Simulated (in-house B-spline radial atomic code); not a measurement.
**Excited states and polarisability of Sg⁴⁶⁺ by several methods**

Aim: excitation energies, oscillator strengths, polarisability and C6 of Sg⁴⁶⁺ by linear response on several mean fields, with the cost of each.

Program: in-house B-spline radial atomic code version 1. Level of theory: linear response of a closed shell, each method with its own adiabatic kernel; non-relativistic; B-spline basis; no spin-orbit coupling, no double excitations; only terms of natural parity, (−1)^L, with L up to 3 are computed. These are calculated values, not measurements, unless marked.

**1. Starting point**

* element: seaborgium (Z = 106)
* charge: +46
* configuration: [Kr] 4d10 4f14 (from the isoelectronic series)
* runs: TDHF; PBE; OLYP; B3LYP; ωB97X; RPBE

Outer shells as boxes (Hund's rule):

Sg⁴⁶⁺
```
[Kr] core
4d [↑↓][↑↓][↑↓][↑↓][↑↓]
4f [↑↓][↑↓][↑↓][↑↓][↑↓][↑↓][↑↓]
```

Rows of excitations, here in order of energy, give L, multiplicity, 0 for full response or 1 for Tamm-Dancoff, hole, particle, weight of that channel, energy (hartree) and multipole strength; threshold is minus the highest occupied level of the method. polarisability lists the dipole (1), quadrupole (2) and octupole (3) values; f_sum adds the dipole strengths of the shells that respond, at most the outer three principal shells; real and imaginary give α at real and imaginary frequencies.

**2. TDHF**

Input settings:

```ini
Z = 106
electrons = 60.0
configuration = [Kr] 4d10 4f14
hamiltonian = nr
method = hf
box_radius = 2.84
intervals = 51
```

On the command line:

```
$ python run_td.py task.json out
```

task.json lists these runs, among others, and the program works through them in turn.

Main fields of the result record, rounded:

```text
{
  "status": "converged",
  "c6 [hartree bohr^6]": 0.004697449,
  "f_sum": 58.924,
  "imaginary [hartree, bohr^3]": {
    "u": [0.0, 9.67, 22.6, 38.7, 64.4, 96.7, 145.0, 226.0, 322.0, 483.0, 806.0, 1610.0],
    "alpha": [0.0106207, 0.0102539, 0.00893275, 0.00696138, 0.00452922, 0.00279538, 0.00157007, 0.000775067, 0.000424907, 0.000206886, 8.04126e-05, 2.14999e-05]
  },
  "real [hartree, bohr^3]": {"omega": [3.22, 8.06, 12.9, 17.7, 22.6, 25.8, 29.0], "alpha": [0.0106634, 0.0108959, 0.011365, 0.0121502, 0.0134979, 0.0149767, 0.0178985]},
  "excitations": [
    [3, 3, 0, "4f", "5s", 0.999, 24.0133, 0.0],
    [3, 3, 1, "4f", "5s", 0.999, 24.0145, 0.0],
    [3, 1, 0, "4f", "5s", 1.0, 24.0702, 0.013973],
    [3, 1, 1, "4f", "5s", 1.0, 24.0709, 0.013957],
    [2, 3, 0, "4f", "5p", 0.999, 26.7773, 0.0],
    [2, 3, 1, "4f", "5p", 0.999, 26.7792, 0.0],
    [2, 1, 0, "4f", "5p", 0.999, 26.9169, 0.09958],
    [2, 1, 1, "4f", "5p", 0.999, 26.9187, 0.099907],
    [1, 3, 0, "4f", "5d", 0.997, 31.8747, 0.0],
    [1, 3, 1, "4f", "5d", 0.998, 31.8774, 0.0],
    [3, 3, 0, "4f", "5d", 0.999, 32.1189, 0.0],
    [3, 3, 1, "4f", "5d", 0.999, 32.1201, 0.0],
    [3, 1, 0, "4f", "5d", 0.999, 32.1997, 0.025335],
    [3, 1, 1, "4f", "5d", 0.999, 32.2004, 0.025332],
    "... 82 more rows left out ..."
  ],
  "polarisability [au]": {"1": 0.01062066, "2": 0.001383399, "3": 0.0002505253},
  "threshold [hartree]": 91.75648,
  "highest [hartree]": ["4f", -91.75648],
  "lowest_empty [hartree]": -65.66924,
  "responding_from_n": 2,
  "orbital_gaps [hartree]": {"4f-5s": 26.08724, "4f-5p": 28.95679, "4f-5d": 34.13454, "4f-5f": 40.81756}
}
```

It took 4.6 s on 1 thread of Arm Neoverse N1, shared host; peak memory 0.16 GiB.

Lowest ¹P state: 4f→5d ¹P at 877.26 eV, oscillator strength 0.684. Without spin-orbit coupling the levels of so heavy an atom are a model. α = 0.01062 bohr³.

The same in eV, as far as full and Tamm-Dancoff orders agree and the box is not felt:

```tsv
state	weight	full (eV)	Tamm-Dancoff (eV)	f
4f→5s ³F	1.00	653.43	653.47	-
4f→5s ¹F	1.00	654.98	655.00	-
4f→5p ³D	1.00	728.65	728.70	-
4f→5p ¹D	1.00	732.45	732.49	-
4f→5d ³P	1.00	867.36	867.43	-
4f→5d ³F	1.00	874.00	874.03	-
4f→5d ¹F	1.00	876.20	876.22	-
4f→5d ¹P	1.00	877.26	877.53	0.684
4f→5f ³S	0.99	1045.0	1045.1	-
4f→5f ³D	0.99	1052.9	1052.9	-
4f→5f ¹D	1.00	1058.6	1058.7	-
4d→5s ³D	0.99	1094.7	1094.8	-
4d→5s ¹D	1.00	1096.9	1097.0	-
4f→5f ¹S	0.97	1101.1	1104.5	-
```

**3. PBE**

Settings: those of step 2 with these lines changed.

```diff
@@ -4,3 +4,3 @@
 hamiltonian = nr
-method = hf
+method = pbe,pbe
 box_radius = 2.84
```

Main fields:

```text
{
  "status": "converged",
  "c6 [hartree bohr^6]": 0.004752245,
  "f_sum": 58.9232,
  "excitations": [
    [3, 3, 0, "4f", "5s", 1.0, 23.1774, 0.0],
    [3, 3, 1, "4f", "5s", 1.0, 23.1777, 0.0],
    [3, 1, 0, "4f", "5s", 1.0, 23.2279, 0.012449],
    [3, 1, 1, "4f", "5s", 1.0, 23.2281, 0.012438],
    [2, 3, 0, "4f", "5p", 1.0, 25.9905, 0.0],
    [2, 3, 1, "4f", "5p", 1.0, 25.9911, 0.0],
    [2, 1, 0, "4f", "5p", 1.0, 26.1158, 0.089306],
    [2, 1, 1, "4f", "5p", 1.0, 26.1172, 0.089547],
    "... 88 more rows left out ..."
  ],
  "polarisability [au]": {"1": 0.01071909, "2": 0.001405166, "3": 0.0002564216},
  "threshold [hartree]": 89.96851,
  "highest [hartree]": ["4f", -89.96851],
  "lowest_empty [hartree]": -66.75829,
  "orbital_gaps [hartree]": {"4f-5s": 23.21022, "4f-5p": 26.0454, "4f-5d": 31.21051, "4f-5f": 37.91252}
}
```

Wall time 3.9 s (1 thread of Arm Neoverse N1, shared host); peak memory 0.18 GiB.

Lowest ¹P state: 4f→5d ¹P at 855.75 eV, oscillator strength 0.605. Without spin-orbit coupling the levels of so heavy an atom are a model. α = 0.01072 bohr³.

**4. OLYP**

Settings: those of step 3 with these lines changed.

```diff
@@ -4,3 +4,3 @@
 hamiltonian = nr
-method = pbe,pbe
+method = optx,lyp
 box_radius = 2.84
```

Main fields:

```text
{
  "status": "converged",
  "c6 [hartree bohr^6]": 0.00472403,
  "f_sum": 58.9234,
  "excitations": [
    [3, 3, 0, "4f", "5s", 1.0, 23.2301, 0.0],
    [3, 3, 1, "4f", "5s", 1.0, 23.2305, 0.0],
    [3, 1, 0, "4f", "5s", 1.0, 23.291, 0.012241],
    [3, 1, 1, "4f", "5s", 1.0, 23.2914, 0.012259],
    [2, 3, 0, "4f", "5p", 1.0, 26.0196, 0.0],
    [2, 3, 1, "4f", "5p", 1.0, 26.0203, 0.0],
    [2, 1, 0, "4f", "5p", 1.0, 26.1629, 0.087569],
    [2, 1, 1, "4f", "5p", 1.0, 26.1644, 0.087915],
    [1, 3, 0, "4f", "5d", 1.0, 31.1111, 0.0],
    [1, 3, 1, "4f", "5d", 1.0, 31.1123, 0.0],
    [3, 3, 0, "4f", "5d", 1.0, 31.1594, 0.0],
    [3, 3, 1, "4f", "5d", 1.0, 31.1599, 0.0],
    "... 84 more rows left out ..."
  ],
  "polarisability [au]": {"1": 0.01067165, "2": 0.001395262, "3": 0.0002539879},
  "threshold [hartree]": 90.14497,
  "highest [hartree]": ["4f", -90.14497],
  "lowest_empty [hartree]": -66.88081,
  "orbital_gaps [hartree]": {"4f-5s": 23.26416, "4f-5p": 26.07699, "4f-5d": 31.20215, "4f-5f": 37.87124}
}
```

Run time: 3.9 s. Hardware: 1 thread of Arm Neoverse N1, shared host; peak memory 0.18 GiB.

The first dipole-allowed state is 4f→5d ¹P, 856.20 eV (f = 0.588). Without spin-orbit coupling the levels of so heavy an atom are a model. α = 0.01067 bohr³.

**5. B3LYP**

Settings: those of step 4 with these lines changed.

```diff
@@ -4,3 +4,3 @@
 hamiltonian = nr
-method = optx,lyp
+method = b3lyp
 box_radius = 2.84
```

Main fields:

```text
{
  "status": "converged",
  "c6 [hartree bohr^6]": 0.004742043,
  "f_sum": 58.9234,
  "excitations": [
    [3, 3, 0, "4f", "5s", 1.0, 23.2715, 0.0],
    [3, 3, 1, "4f", "5s", 1.0, 23.2719, 0.0],
    [3, 1, 0, "4f", "5s", 1.0, 23.3314, 0.01264],
    [3, 1, 1, "4f", "5s", 1.0, 23.3317, 0.012653],
    [2, 3, 0, "4f", "5p", 1.0, 26.0624, 0.0],
    [2, 3, 1, "4f", "5p", 1.0, 26.063, 0.0],
    [2, 1, 0, "4f", "5p", 1.0, 26.2045, 0.090372],
    [2, 1, 1, "4f", "5p", 1.0, 26.2059, 0.090763],
    [1, 3, 0, "4f", "5d", 1.0, 31.1675, 0.0],
    [1, 3, 1, "4f", "5d", 1.0, 31.1685, 0.0],
    [3, 3, 0, "4f", "5d", 1.0, 31.2513, 0.0],
    [3, 3, 1, "4f", "5d", 1.0, 31.2517, 0.0],
    "... 84 more rows left out ..."
  ],
  "polarisability [au]": {"1": 0.01070132, "2": 0.001401667, "3": 0.0002555549},
  "threshold [hartree]": 90.33455,
  "highest [hartree]": ["4f", -90.33455],
  "lowest_empty [hartree]": -66.62009,
  "orbital_gaps [hartree]": {"4f-5s": 23.71446, "4f-5p": 26.54435, "4f-5d": 31.69073, "4f-5f": 38.36662}
}
```

Run time: 5.2 s. Hardware: 1 thread of Arm Neoverse N1, shared host; peak memory 0.18 GiB.

The first dipole-allowed state is 4f→5d ¹P, 857.78 eV (f = 0.610). Without spin-orbit coupling the levels of so heavy an atom are a model. α = 0.01070 bohr³.

**6. ωB97X**

Settings: those of step 5 with these lines changed.

```diff
@@ -4,3 +4,3 @@
 hamiltonian = nr
-method = b3lyp
+method = wb97x
 box_radius = 2.84
```

Main fields:

```text
{
  "status": "converged",
  "c6 [hartree bohr^6]": 0.004734104,
  "f_sum": 58.9233,
  "excitations": [
    [3, 3, 0, "4f", "5s", 1.0, 23.6735, 0.0],
    [3, 3, 1, "4f", "5s", 1.0, 23.6746, 0.0],
    [3, 1, 0, "4f", "5s", 1.0, 23.7208, 0.013059],
    [3, 1, 1, "4f", "5s", 1.0, 23.7216, 0.012921],
    [2, 3, 0, "4f", "5p", 1.0, 26.4683, 0.0],
    [2, 3, 1, "4f", "5p", 1.0, 26.4701, 0.0],
    [2, 1, 0, "4f", "5p", 1.0, 26.5898, 0.093522],
    [2, 1, 1, "4f", "5p", 1.0, 26.5919, 0.092949],
    [1, 3, 0, "4f", "5d", 1.0, 31.5715, 0.0],
    [1, 3, 1, "4f", "5d", 1.0, 31.5742, 0.0],
    [3, 3, 0, "4f", "5d", 1.0, 31.6504, 0.0],
    [3, 3, 1, "4f", "5d", 1.0, 31.6516, 0.0],
    "... 84 more rows left out ..."
  ],
  "polarisability [au]": {"1": 0.01068352, "2": 0.00139606, "3": 0.0002535224},
  "threshold [hartree]": 90.40234,
  "highest [hartree]": ["4f", -90.40234],
  "lowest_empty [hartree]": -66.07815,
  "orbital_gaps [hartree]": {"4f-5s": 24.32419, "4f-5p": 27.15747, "4f-5d": 32.30113, "4f-5f": 38.95853}
}
```

Wall time 5.9 s (1 thread of Arm Neoverse N1, shared host); peak memory 0.18 GiB.

The first dipole-allowed state is 4f→5d ¹P, 867.93 eV (f = 0.640). Without spin-orbit coupling the levels of so heavy an atom are a model. α = 0.01068 bohr³.

**7. RPBE**

Settings: those of step 6 with these lines changed.

```diff
@@ -4,3 +4,3 @@
 hamiltonian = nr
-method = wb97x
+method = rpbe,pbe
 box_radius = 2.84
```

Main fields:

```text
{
  "status": "converged",
  "c6 [hartree bohr^6]": 0.004751173,
  "f_sum": 58.9231,
  "excitations": [
    [3, 3, 0, "4f", "5s", 1.0, 23.169, 0.0],
    [3, 3, 1, "4f", "5s", 1.0, 23.1694, 0.0],
    [3, 1, 0, "4f", "5s", 1.0, 23.2194, 0.012442],
    [3, 1, 1, "4f", "5s", 1.0, 23.2197, 0.012431],
    [2, 3, 0, "4f", "5p", 1.0, 25.9826, 0.0],
    [2, 3, 1, "4f", "5p", 1.0, 25.9832, 0.0],
    [2, 1, 0, "4f", "5p", 1.0, 26.1077, 0.089193],
    [2, 1, 1, "4f", "5p", 1.0, 26.1091, 0.089435],
    [1, 3, 0, "4f", "5d", 1.0, 31.1145, 0.0],
    [1, 3, 1, "4f", "5d", 1.0, 31.1154, 0.0],
    [3, 3, 0, "4f", "5d", 1.0, 31.1576, 0.0],
    [3, 3, 1, "4f", "5d", 1.0, 31.158, 0.0],
    [3, 1, 0, "4f", "5d", 1.0, 31.2327, 0.023551],
    [3, 1, 1, "4f", "5d", 1.0, 31.2332, 0.023566],
    [1, 1, 0, "4f", "5d", 0.999, 31.4389, 0.60385],
    [1, 1, 1, "4f", "5d", 0.999, 31.4486, 0.60115],
    "... 80 more rows left out ..."
  ],
  "polarisability [au]": {"1": 0.01071708, "2": 0.001404775, "3": 0.0002563663},
  "threshold [hartree]": 89.96799,
  "highest [hartree]": ["4f", -89.96799],
  "lowest_empty [hartree]": -66.76653,
  "orbital_gaps [hartree]": {"4f-5s": 23.20146, "4f-5p": 26.03636, "4f-5d": 31.19988, "4f-5f": 37.90195}
}
```

Run time: 3.9 s. Hardware: 1 thread of Arm Neoverse N1, shared host; peak memory 0.18 GiB.

The first dipole-allowed state is 4f→5d ¹P, 855.50 eV (f = 0.604). Without spin-orbit coupling the levels of so heavy an atom are a model. α = 0.01072 bohr³.

**8. All runs together**

```csv
run,threshold (eV),4f→5d ¹P (eV),"4f→5d ³P, Tamm-Dancoff (eV)",α (bohr³),C6 (hartree bohr⁶),time
TDHF,2496.8,877.26,867.43,0.01062,0.004697,4.6 s
PBE,2448.2,855.75,846.92,0.01072,0.004752,3.9 s
OLYP,2453.0,856.20,846.61,0.01067,0.004724,3.9 s
B3LYP,2458.1,857.78,848.14,0.01070,0.004742,5.2 s
ωB97X,2460.0,867.93,859.18,0.01068,0.004734,5.9 s
RPBE,2448.2,855.50,846.69,0.01072,0.004751,3.9 s
```

**Reading.** α runs from 0.0106 (TDHF) to 0.0107 bohr³ (PBE). The semilocal functionals put the threshold at 2448.2 to 2453.0 eV, under Hartree-Fock's 2496.8 eV, through self-interaction. The dearest run, ωB97X, took 1.5 times as long as PBE. Relativity is absent, so for an element this heavy the values are those of a model, not of the real ion. Spin-orbit coupling is so strong here that each real term splits widely.
